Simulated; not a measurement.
**Cu3Ni: one candidate structure**

Aim: relax Cu3Ni from this start, ReO3 type (Pm-3m, No. 221), and see where it ends.

Computed with an electronic-structure code (DFT PBE, scalar-relativistic, plane waves, PAW, unless a step's input says otherwise).

## 1. Starting point

It takes space group Pm-3m (No. 221, cubic). The conventional cell has a = 3.692 Å, b = 3.692 Å, c = 3.692 Å, α = 90.00°, β = 90.00°, γ = 90.00°. Cu (site symmetry 4/mmm) has 2 Ni at 1.85 Å as nearest neighbours. Ni (site symmetry m-3m) is surrounded by 6 Cu at 1.85 Å.

Coordinates:

```cif
data_structure
_symmetry_space_group_name_H-M 'Pm-3m'
_symmetry_Int_Tables_number 221
_cell_length_a 3.6917
_cell_length_b 3.6917
_cell_length_c 3.6917
_cell_angle_alpha 90.000
_cell_angle_beta 90.000
_cell_angle_gamma 90.000
_cell_volume 50.31
loop_
_atom_site_label
_atom_site_type_symbol
_atom_site_symmetry_multiplicity
_atom_site_Wyckoff_symbol
_atom_site_fract_x
_atom_site_fract_y
_atom_site_fract_z
_atom_site_occupancy
Cu1 Cu 3 d 0.50000 0.00000 0.00000 1
Ni1 Ni 1 a 0.00000 0.00000 0.00000 1
```

## 2. Quick check of gap, pressure and forces

File input.yaml:

```yaml
crystal:
  lattice:
    - [3.6917359811, 0.0, 0.0]
    - [0.0, 3.6917359811, 0.0]
    - [0.0, 0.0, 3.6917359811]
  atoms:
    - { symbol: Cu, position: [0.5, 0.0, 0.0] }
    - { symbol: Cu, position: [0.0, 0.5, 0.0] }
    - { symbol: Cu, position: [0.0, 0.0, 0.5] }
    - { symbol: Ni, position: [0.0, 0.0, 0.0], spin: 2.0 }
basis:
  ecutwfc: 420
kpoints:
  mp_grid: { grid: [6, 6, 6] }
hamiltonian:
  xc: pbe
scf:
  occupations: { method: gaussian, width: 0.1 }
  lower_state_search: "off"
output:
  forces: true
  stress: true
  eigenvalues: true
  populations: true
magnetization:
  spin_polarized: true
```

The run is started by

```console
dft run input.yaml --threads 1 --pin off --max-ram 2560MiB --backend cpu --events-out ev --progress --plain --runs-dir out
```

What it wrote, cut to the lines that bear on the results:

```text
[...]
SCF converged after 21 iterations
Magnetization: 0.0000 μB (37.5000 up, 37.5000 down)
Absolute magnetization: 0.0000 μB (∫|ρ↑−ρ↓|, with the PAW one-centre terms)
Spin contamination: 0.0000 ħ² per cell (⟨S²⟩ above its minimum at these occupations)
Per-site moments (μB) at R_I (Å): [(3.908434252747177e-6, 0.761420546101875), (3.908434252362516e-6, 0.761420546101875), (3.908434252493782e-6, 0.761420546101875), (1.1414460931013173e-5, 0.761420546101875)]
Free energy (F): -25702.305937 eV
[...]
E sigma→0 (E₀):  -25702.295507 eV
Entropy (-TS):   -0.020860 eV (-5.215 meV/atom)
Fermi energy:    15.357509 eV
[...]
--- Forces (eV/Å), atoms counted from 1 ---
  atom   1  Cu    -0.00000000    -0.00000000    -0.00000000
  atom   2  Cu     0.00000000     0.00000000    -0.00000000
  atom   3  Cu     0.00000000    -0.00000000     0.00000000
  atom   4  Ni    -0.00000000    -0.00000000    -0.00000000
[...]
--- Stress (GPa, compression-positive) ---
      112.524611       0.000000       0.000000
        0.000000     112.524611       0.000000
       -0.000000      -0.000000     112.524611
  P = ⅓ Tr σ = 112.5246 GPa (1125.246 kbar)
--- Band table (eV; the first three rows and the last of 40) ---
[...]
--- Löwdin populations: 4 sites ---
  site symbol       q [e]    m [muB]
     0     Cu     18.7588     0.0000
     1     Cu     18.7588     0.0000
     2     Cu     18.7588     0.0000
     3     Ni     18.2540     0.0000
  spilling = 0.006260 (of n_electrons = 75.000000)
```

Run time: 16 s. Hardware: 1 thread of Arm Neoverse V1, shared host; peak memory 0.37 GiB.

By site:

| atom | Löwdin electrons |
| --- | --- |
| Cu1 | 18.76 |
| Cu2 | 18.76 |
| Cu3 | 18.76 |
| Ni4 | 18.25 |

The Löwdin counts miss 0.47 of the 75 electrons, which the atomic orbitals do not span, so they are no charges.

The probe gives pressure 112.5 GPa, largest force 0.00 eV/Å, gap on this mesh none (metal). With stress or forces this large, a rough relaxation on a coarse mesh goes ahead of the careful one.

[end of part 1 of 3]
